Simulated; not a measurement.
**An F vacancy in rutile MgF2, 71 atoms, charge 0**

Aim: the barrier for an atom's jump, from a relaxed start and a climbing-image band; single points by other levels frame it (PBEsol and HSE06).

Method: density functional theory, PAW datasets, plane waves.

### Step 1. Starting point

71 atoms (24 Mg, 47 F); a = 9.277 Å, b = 9.277 Å, c = 9.187 Å, α = 90.00°, β = 90.00°, γ = 90.00°. All atoms were shaken off their sites by about 0.02 Å along each axis. Defect site 1: (0.598, 0.402, 0.500). Starting moments add up to 1 μB.

Steps to follow: (2) PBEsol relaxation at the single k point (¼, ¼, ¼), on 1 × NVIDIA GB200 with 8 threads of Arm Neoverse-V2; (3) HSE06 single point at the single k point (¼, ¼, ¼), on 1 × NVIDIA GB200 with 8 threads of Arm Neoverse-V2; (4) PBEsol band at the single k point (¼, ¼, ¼), on 1 × NVIDIA GB200 with 8 threads of Arm Neoverse-V2; (5) HSE06 single point at the single k point (¼, ¼, ¼), on 1 × NVIDIA GB200 with 8 threads of Arm Neoverse-V2.

### Step 2. Relaxation of the positions (PBEsol)

Contents of in.yaml:

```yaml
crystal:
  lattice:
    - [9.277031, 0.000000, 0.000000]
    - [0.000000, 9.277031, 0.000000]
    - [0.000000, 0.000000, 9.187052]
  atoms:
    - { symbol: Mg, position: [0.001997, 0.998979, 0.998348] }
    - { symbol: Mg, position: [0.001445, 0.999478, 0.335082] }
    - { symbol: Mg, position: [0.999441, 0.004077, 0.665560] }
    - { symbol: Mg, position: [0.000645, 0.502991, 0.002858] }
    - { symbol: Mg, position: [0.997937, 0.499748, 0.332218] }
    - { symbol: Mg, position: [0.002009, 0.494489, 0.665365] }
    - { symbol: Mg, position: [0.499443, 0.999023, 0.002961] }
    - { symbol: Mg, position: [0.500664, 0.997357, 0.331598] }
    - { symbol: Mg, position: [0.494256, 0.995312, 0.666572] }
    - { symbol: Mg, position: [0.501424, 0.503418, 0.000603] }
    - { symbol: Mg, position: [0.497992, 0.499380, 0.334046], spin: 0.333 }
    - { symbol: Mg, position: [0.498100, 0.498466, 0.667656], spin: 0.333 }
    - { symbol: Mg, position: [0.251946, 0.248744, 0.163506] }
    - { symbol: Mg, position: [0.248515, 0.248743, 0.501353] }
    - { symbol: Mg, position: [0.249307, 0.249113, 0.831807] }
    - { symbol: Mg, position: [0.245262, 0.747243, 0.162191] }
    - { symbol: Mg, position: [0.254134, 0.751761, 0.497138] }
    - { symbol: Mg, position: [0.252881, 0.750604, 0.833032] }
    - { symbol: Mg, position: [0.753613, 0.246568, 0.166429] }
    - { symbol: Mg, position: [0.751289, 0.247552, 0.497940], spin: 0.333 }
    - { symbol: Mg, position: [0.749999, 0.249390, 0.834886] }
    - { symbol: Mg, position: [0.752635, 0.750289, 0.169023] }
    - { symbol: Mg, position: [0.747049, 0.749063, 0.502075] }
    - { symbol: Mg, position: [0.746466, 0.744320, 0.833599] }
    - { symbol: F, position: [0.152564, 0.155383, 0.000928] }
    - { symbol: F, position: [0.152317, 0.151703, 0.329401] }
    - { symbol: F, position: [0.149729, 0.145977, 0.669727] }
    - { symbol: F, position: [0.151247, 0.651373, 0.000419] }
    - { symbol: F, position: [0.154136, 0.654102, 0.331092] }
    - { symbol: F, position: [0.152471, 0.647862, 0.666560] }
    - { symbol: F, position: [0.649743, 0.151261, 0.999818] }
    - { symbol: F, position: [0.650689, 0.153973, 0.334929] }
    - { symbol: F, position: [0.651453, 0.152729, 0.666310] }
    - { symbol: F, position: [0.654459, 0.654474, 0.000296] }
    - { symbol: F, position: [0.653038, 0.650462, 0.333152] }
    - { symbol: F, position: [0.655050, 0.652144, 0.671038] }
    - { symbol: F, position: [0.349831, 0.350096, 0.997927] }
    - { symbol: F, position: [0.346113, 0.351029, 0.334304] }
    - { symbol: F, position: [0.348057, 0.347925, 0.666112] }
    - { symbol: F, position: [0.348861, 0.845147, 0.001572] }
    - { symbol: F, position: [0.348223, 0.851815, 0.331709] }
    - { symbol: F, position: [0.352570, 0.847356, 0.664939] }
    - { symbol: F, position: [0.847471, 0.347736, 0.001356] }
    - { symbol: F, position: [0.850185, 0.348648, 0.328892] }
    - { symbol: F, position: [0.852186, 0.351146, 0.666732] }
    - { symbol: F, position: [0.849571, 0.850573, 0.999645] }
    - { symbol: F, position: [0.850822, 0.847252, 0.332143] }
    - { symbol: F, position: [0.847362, 0.844408, 0.667438] }
    - { symbol: F, position: [0.098873, 0.402237, 0.165423] }
    - { symbol: F, position: [0.097022, 0.400569, 0.500672] }
    - { symbol: F, position: [0.098841, 0.404373, 0.838216] }
    - { symbol: F, position: [0.095198, 0.900167, 0.164881] }
    - { symbol: F, position: [0.097845, 0.902523, 0.500685] }
    - { symbol: F, position: [0.098921, 0.900301, 0.832027] }
    - { symbol: F, position: [0.596169, 0.400711, 0.166730] }
    - { symbol: F, position: [0.600423, 0.403177, 0.831867] }
    - { symbol: F, position: [0.598881, 0.905846, 0.166640] }
    - { symbol: F, position: [0.601841, 0.903000, 0.502100] }
    - { symbol: F, position: [0.594516, 0.902468, 0.837232] }
    - { symbol: F, position: [0.402295, 0.094040, 0.164890] }
    - { symbol: F, position: [0.397899, 0.093838, 0.499537] }
    - { symbol: F, position: [0.403555, 0.102449, 0.834059] }
    - { symbol: F, position: [0.402616, 0.599845, 0.165219] }
    - { symbol: F, position: [0.402794, 0.601302, 0.500269] }
    - { symbol: F, position: [0.398540, 0.597706, 0.835031] }
    - { symbol: F, position: [0.902391, 0.098893, 0.167517] }
    - { symbol: F, position: [0.903006, 0.097622, 0.500970] }
    - { symbol: F, position: [0.904862, 0.099984, 0.835164] }
    - { symbol: F, position: [0.902573, 0.601823, 0.172409] }
    - { symbol: F, position: [0.901304, 0.595375, 0.499023] }
    - { symbol: F, position: [0.899592, 0.596316, 0.832270] }
  symmetry: { detect: false }
kpoints:
  mp_grid: { grid: [1, 1, 1], shift: [0.25, 0.25, 0.25] }
hamiltonian:
  xc: pbesol
magnetization:
  spin_polarized: true
scf:
  occupations: { method: fermi_dirac, width: 0.01 }
relax:
  f_tol: 0.03
  max_steps: 80
  escape_saddle: false
  adjacent_minimum: "off"
output:
  forces: true
  eigenvalues: true
  populations: true
```

Started as:

```sh
dft run in.yaml --threads 8 --pin off --max-ram 118750MiB --runs-dir r --events-out ev --progress --plain --backend cuda --devices 0, --max-vram 170GiB
```

The log of this run was not kept. Its report gave:

```
                           item             value
                    plane waves             15451
                       k points                 1
                          bands               356
                      electrons               569
SCF iterations of the last step                 5
               free energy (eV)       -83626.2779
        E at zero smearing (eV)       -83626.2779
              Fermi energy (eV)             8.030
             magnetisation (μB)             1.000
           largest force (eV/Å)  0.012 on atom 64
```

Run time: 4.2 s. Hardware: 1 × NVIDIA GB200 with 8 threads of Arm Neoverse-V2, shared host; peak host memory 1.9 GiB.

Step by step:

```
accepted step  energy change (eV)  largest force component (eV/Å)  SCF cycles
            1               0.000                           0.773          11
            2              -0.195                           0.547           4
            3              -0.393                           0.034           6
            4              -0.394                           0.009           5
```

Largest shifts, less the median shift:

```
atom  shift (Å)      dx      dy      dz
 Mg9      0.068   0.056   0.038   0.000
Mg16      0.066   0.046   0.025   0.040
Mg24      0.066   0.041   0.051  -0.001
 F69      0.064   0.001  -0.033  -0.054
 F27      0.062   0.023   0.050  -0.029
 F59      0.056   0.040  -0.011  -0.037
 F51      0.054   0.000  -0.029  -0.046
 Mg6      0.052  -0.012   0.049   0.011
```

Neighbours of the vacant site, before and after:

```
atom  before (Å)  after (Å)  own shift (Å)
Mg20       2.015      1.991          0.031
Mg11       2.003      2.012          0.030
Mg12       2.011      2.013          0.024
 F64       2.592      2.555          0.045
 F32       2.796      2.822          0.026
 F44       2.859      2.822          0.045
 F33       2.813      2.823          0.010
 F45       2.848      2.823          0.044
```

Spacing of the frontier levels at the single k point (¼, ¼, ¼): 1.46 eV (7.299 to 8.761 eV).

Where the spin sits (Löwdin, μB): Mg20 +0.20, Mg11 +0.18, Mg12 +0.18.

### Step 3. HSE06 single point

Contents of in.yaml:

```yaml
crystal:
  lattice:
    - [9.277031, 0.000000, 0.000000]
    - [0.000000, 9.277031, 0.000000]
    - [0.000000, 0.000000, 9.187052]
  atoms:
    - { symbol: Mg, position: [0.999947, 0.000121, 0.000075] }
    - { symbol: Mg, position: [0.000215, 0.999859, 0.333520] }
    - { symbol: Mg, position: [0.000164, 0.999877, 0.666626] }
    - { symbol: Mg, position: [0.000306, 0.499724, 0.000079] }
    - { symbol: Mg, position: [0.000393, 0.500035, 0.333433] }
    - { symbol: Mg, position: [0.000423, 0.500001, 0.666709] }
    - { symbol: Mg, position: [0.500262, 0.999696, 0.000077] }
    - { symbol: Mg, position: [0.499958, 0.999609, 0.333441] }
    - { symbol: Mg, position: [0.499974, 0.999589, 0.666705] }
    - { symbol: Mg, position: [0.499609, 0.500434, 0.000076] }
    - { symbol: Mg, position: [0.500239, 0.499800, 0.331716], spin: 0.333 }
    - { symbol: Mg, position: [0.500218, 0.499813, 0.668425], spin: 0.333 }
    - { symbol: Mg, position: [0.249979, 0.249529, 0.166557] }
    - { symbol: Mg, position: [0.250675, 0.249917, 0.500073] }
    - { symbol: Mg, position: [0.249942, 0.249480, 0.833585] }
    - { symbol: Mg, position: [0.249903, 0.750098, 0.166641] }
    - { symbol: Mg, position: [0.250455, 0.749522, 0.500065] }
    - { symbol: Mg, position: [0.249920, 0.750121, 0.833496] }
    - { symbol: Mg, position: [0.749961, 0.250005, 0.166601] }
    - { symbol: Mg, position: [0.750104, 0.249906, 0.500059], spin: 0.333 }
    - { symbol: Mg, position: [0.749975, 0.250044, 0.833541] }
    - { symbol: Mg, position: [0.750543, 0.750102, 0.166561] }
    - { symbol: Mg, position: [0.750130, 0.749389, 0.500072] }
    - { symbol: Mg, position: [0.750510, 0.750069, 0.833589] }
    - { symbol: F, position: [0.151616, 0.151425, 0.000098] }
    - { symbol: F, position: [0.151886, 0.151520, 0.333462] }
    - { symbol: F, position: [0.151852, 0.151529, 0.666656] }
    - { symbol: F, position: [0.151789, 0.651652, 0.000061] }
    - { symbol: F, position: [0.152421, 0.651335, 0.333426] }
    - { symbol: F, position: [0.152448, 0.651301, 0.666720] }
    - { symbol: F, position: [0.652072, 0.151137, 0.000060] }
    - { symbol: F, position: [0.651546, 0.151687, 0.333470] }
    - { symbol: F, position: [0.651536, 0.151688, 0.666687] }
    - { symbol: F, position: [0.651799, 0.652054, 0.000098] }
    - { symbol: F, position: [0.652115, 0.651333, 0.332838] }
    - { symbol: F, position: [0.652084, 0.651388, 0.667303] }
    - { symbol: F, position: [0.347995, 0.348243, 0.000057] }
    - { symbol: F, position: [0.348685, 0.347921, 0.332827] }
    - { symbol: F, position: [0.348676, 0.347933, 0.667315] }
    - { symbol: F, position: [0.348367, 0.848205, 0.000080] }
    - { symbol: F, position: [0.348660, 0.847601, 0.333447] }
    - { symbol: F, position: [0.348699, 0.847557, 0.666677] }
    - { symbol: F, position: [0.848852, 0.347933, 0.000093] }
    - { symbol: F, position: [0.848323, 0.348480, 0.333449] }
    - { symbol: F, position: [0.848357, 0.348431, 0.666661] }
    - { symbol: F, position: [0.848619, 0.848444, 0.000051] }
    - { symbol: F, position: [0.848522, 0.848177, 0.333470] }
    - { symbol: F, position: [0.848489, 0.848198, 0.666701] }
    - { symbol: F, position: [0.098481, 0.401485, 0.166810] }
    - { symbol: F, position: [0.098763, 0.401539, 0.500052] }
    - { symbol: F, position: [0.098460, 0.401450, 0.833355] }
    - { symbol: F, position: [0.098377, 0.901658, 0.166728] }
    - { symbol: F, position: [0.098635, 0.901366, 0.500093] }
    - { symbol: F, position: [0.098405, 0.901690, 0.833402] }
    - { symbol: F, position: [0.598412, 0.401601, 0.164983] }
    - { symbol: F, position: [0.598450, 0.401645, 0.835156] }
    - { symbol: F, position: [0.598540, 0.901549, 0.166821] }
    - { symbol: F, position: [0.598504, 0.901282, 0.500059] }
    - { symbol: F, position: [0.598505, 0.901524, 0.833351] }
    - { symbol: F, position: [0.401610, 0.097751, 0.166630] }
    - { symbol: F, position: [0.400986, 0.096957, 0.500089] }
    - { symbol: F, position: [0.401586, 0.097735, 0.833507] }
    - { symbol: F, position: [0.401556, 0.598491, 0.166400] }
    - { symbol: F, position: [0.403563, 0.596478, 0.500055] }
    - { symbol: F, position: [0.401562, 0.598493, 0.833761] }
    - { symbol: F, position: [0.901770, 0.098245, 0.166934] }
    - { symbol: F, position: [0.901784, 0.098239, 0.500050] }
    - { symbol: F, position: [0.901809, 0.098302, 0.833229] }
    - { symbol: F, position: [0.902287, 0.598438, 0.166633] }
    - { symbol: F, position: [0.903058, 0.599035, 0.500087] }
    - { symbol: F, position: [0.902240, 0.598384, 0.833499] }
  symmetry: { detect: false }
kpoints:
  mp_grid: { grid: [1, 1, 1], shift: [0.25, 0.25, 0.25] }
hamiltonian:
  xc: hse06
magnetization:
  spin_polarized: true
scf:
  occupations: { method: fermi_dirac, width: 0.01 }
output:
  forces: true
  eigenvalues: true
  populations: true
  eigenstates: { kpoints: [[0.25, 0.25, 0.25]], e_range: [-6.0, 6.0], localisation: true }
```

Started as:

```sh
dft run in.yaml --threads 8 --pin off --max-ram 118750MiB --runs-dir r --events-out ev --progress --plain --backend cuda --devices 0, --max-vram 170GiB
```

Only the run's report was kept, not its log:

```
                   item             value
            plane waves             15451
               k points                 1
                  bands               356
              electrons               569
         SCF iterations                22
   outer exchange loops                 2
       free energy (eV)       -84283.2327
E at zero smearing (eV)       -84283.2327
      Fermi energy (eV)             8.017
     magnetisation (μB)             1.000
   largest force (eV/Å)  0.016 on atom 35
```

Wall time 24 s (1 × NVIDIA GB200 with 8 threads of Arm Neoverse-V2, shared host); peak host memory 3.1 GiB.

Spacing of the frontier levels at the single k point (¼, ¼, ¼): 2.36 eV (6.838 to 9.197 eV).

Frontier states and how far they spread:

```
level (eV)  spin  filling  atoms sharing it  main element  its share  largest atom
      0.00    up     1.00               6.9            Mg       0.65   Mg20 (0.22)
      2.36  down     0.00              10.5            Mg       0.55   Mg20 (0.17)
```

Forces by HSE06 reach 0.02 eV/Å at most on these atoms (on F35).

Where the spin sits (Löwdin, μB): Mg20 +0.20, Mg11 +0.18, Mg12 +0.18.

### Step 4. Elastic band between the two sites

in.yaml, as its differences from that of step 3:

```diff
@@ -81,3 +81,3 @@
 hamiltonian:
-  xc: hse06
+  xc: pbesol
 magnetization:
@@ -86,6 +86,78 @@
   occupations: { method: fermi_dirac, width: 0.01 }
-output:
-  forces: true
-  eigenvalues: true
-  populations: true
-  eigenstates: { kpoints: [[0.25, 0.25, 0.25]], e_range: [-6.0, 6.0], localisation: true }
+neb:
+  images: 5
+  f_tol: 0.06
+  max_iterations: 90
+  relax_end_points: true
+  final_atoms:
+    - { symbol: Mg, position: [0.999947, 0.000121, 0.000075] }
+    - { symbol: Mg, position: [0.000215, 0.999859, 0.333520] }
+    - { symbol: Mg, position: [0.000164, 0.999877, 0.666626] }
+    - { symbol: Mg, position: [0.000306, 0.499724, 0.000079] }
+    - { symbol: Mg, position: [0.000393, 0.500035, 0.333433] }
+    - { symbol: Mg, position: [0.000423, 0.500001, 0.666709] }
+    - { symbol: Mg, position: [0.500262, 0.999696, 0.000077] }
+    - { symbol: Mg, position: [0.499958, 0.999609, 0.333441] }
+    - { symbol: Mg, position: [0.499974, 0.999589, 0.666705] }
+    - { symbol: Mg, position: [0.499609, 0.500434, 0.000076] }
+    - { symbol: Mg, position: [0.500239, 0.499800, 0.331716], spin: 0.333 }
+    - { symbol: Mg, position: [0.500218, 0.499813, 0.668425], spin: 0.333 }
+    - { symbol: Mg, position: [0.249979, 0.249529, 0.166557] }
+    - { symbol: Mg, position: [0.250675, 0.249917, 0.500073] }
+    - { symbol: Mg, position: [0.249942, 0.249480, 0.833585] }
+    - { symbol: Mg, position: [0.249903, 0.750098, 0.166641] }
+    - { symbol: Mg, position: [0.250455, 0.749522, 0.500065] }
+    - { symbol: Mg, position: [0.249920, 0.750121, 0.833496] }
+    - { symbol: Mg, position: [0.749961, 0.250005, 0.166601] }
+    - { symbol: Mg, position: [0.750104, 0.249906, 0.500059], spin: 0.333 }
+    - { symbol: Mg, position: [0.749975, 0.250044, 0.833541] }
+    - { symbol: Mg, position: [0.750543, 0.750102, 0.166561] }
+    - { symbol: Mg, position: [0.750130, 0.749389, 0.500072] }
+    - { symbol: Mg, position: [0.750510, 0.750069, 0.833589] }
+    - { symbol: F, position: [0.151616, 0.151425, 0.000098] }
+    - { symbol: F, position: [0.151886, 0.151520, 0.333462] }
+    - { symbol: F, position: [0.151852, 0.151529, 0.666656] }
+    - { symbol: F, position: [0.151789, 0.651652, 0.000061] }
+    - { symbol: F, position: [0.152421, 0.651335, 0.333426] }
+    - { symbol: F, position: [0.152448, 0.651301, 0.666720] }
+    - { symbol: F, position: [0.652072, 0.151137, 0.000060] }
+    - { symbol: F, position: [0.651546, 0.151687, 0.333470] }
+    - { symbol: F, position: [0.598310, 0.401690, 0.500000] }
+    - { symbol: F, position: [0.651799, 0.652054, 0.000098] }
+    - { symbol: F, position: [0.652115, 0.651333, 0.332838] }
+    - { symbol: F, position: [0.652084, 0.651388, 0.667303] }
+    - { symbol: F, position: [0.347995, 0.348243, 0.000057] }
+    - { symbol: F, position: [0.348685, 0.347921, 0.332827] }
+    - { symbol: F, position: [0.348676, 0.347933, 0.667315] }
+    - { symbol: F, position: [0.348367, 0.848205, 0.000080] }
+    - { symbol: F, position: [0.348660, 0.847601, 0.333447] }
+    - { symbol: F, position: [0.348699, 0.847557, 0.666677] }
+    - { symbol: F, position: [0.848852, 0.347933, 0.000093] }
+    - { symbol: F, position: [0.848323, 0.348480, 0.333449] }
+    - { symbol: F, position: [0.848357, 0.348431, 0.666661] }
+    - { symbol: F, position: [0.848619, 0.848444, 0.000051] }
+    - { symbol: F, position: [0.848522, 0.848177, 0.333470] }
+    - { symbol: F, position: [0.848489, 0.848198, 0.666701] }
+    - { symbol: F, position: [0.098481, 0.401485, 0.166810] }
+    - { symbol: F, position: [0.098763, 0.401539, 0.500052] }
+    - { symbol: F, position: [0.098460, 0.401450, 0.833355] }
+    - { symbol: F, position: [0.098377, 0.901658, 0.166728] }
+    - { symbol: F, position: [0.098635, 0.901366, 0.500093] }
+    - { symbol: F, position: [0.098405, 0.901690, 0.833402] }
+    - { symbol: F, position: [0.598412, 0.401601, 0.164983] }
+    - { symbol: F, position: [0.598450, 0.401645, 0.835156] }
+    - { symbol: F, position: [0.598540, 0.901549, 0.166821] }
+    - { symbol: F, position: [0.598504, 0.901282, 0.500059] }
+    - { symbol: F, position: [0.598505, 0.901524, 0.833351] }
+    - { symbol: F, position: [0.401610, 0.097751, 0.166630] }
+    - { symbol: F, position: [0.400986, 0.096957, 0.500089] }
+    - { symbol: F, position: [0.401586, 0.097735, 0.833507] }
+    - { symbol: F, position: [0.401556, 0.598491, 0.166400] }
+    - { symbol: F, position: [0.403563, 0.596478, 0.500055] }
+    - { symbol: F, position: [0.401562, 0.598493, 0.833761] }
+    - { symbol: F, position: [0.901770, 0.098245, 0.166934] }
+    - { symbol: F, position: [0.901784, 0.098239, 0.500050] }
+    - { symbol: F, position: [0.901809, 0.098302, 0.833229] }
+    - { symbol: F, position: [0.902287, 0.598438, 0.166633] }
+    - { symbol: F, position: [0.903058, 0.599035, 0.500087] }
+    - { symbol: F, position: [0.902240, 0.598384, 0.833499] }
```

Started as:

```sh
dft run in.yaml --threads 8 --pin off --max-ram 118750MiB --runs-dir r --events-out ev --progress --plain --backend cuda --devices 0, --max-vram 170GiB
```

From the report of the run (the log itself wasn't saved):

```
                           item             value
                    plane waves             15451
                       k points                 1
                          bands               356
                      electrons               569
SCF iterations of the last step                 7
               free energy (eV)       -83624.7135
        E at zero smearing (eV)       -83624.7135
              Fermi energy (eV)             8.714
             magnetisation (μB)             1.000
           largest force (eV/Å)  0.031 on atom 33
```

Wall time 29 s (1 × NVIDIA GB200 with 8 threads of Arm Neoverse-V2, shared host); peak host memory 2.6 GiB.

The converged band, image by image:

```
image  path (Å)  energy (eV)  F33: x      y  z (Å)
    0      0.00        0.000   6.044  1.407  6.125
    1      0.54        0.233   5.813  1.778  6.016
    2      1.08        0.977   5.661  2.231  5.834
    3      1.62        1.564   5.554  2.670  5.577
    4      2.14        1.013   5.495  3.043  5.250
    5      2.67        0.340   5.475  3.386  4.884
    6      3.20        0.001   5.550  3.723  4.589
```

At the highest image the nearest atoms to F33 are Mg20 at 1.90 Å, Mg12 at 2.09 Å, F56 at 2.50 Å, Mg21 at 2.53 Å, F45 at 2.54 Å.

The barrier read from these images is 1.56 eV, at the single k point (¼, ¼, ¼) in a cell of 71 atoms.

[end of part 1 of 2]
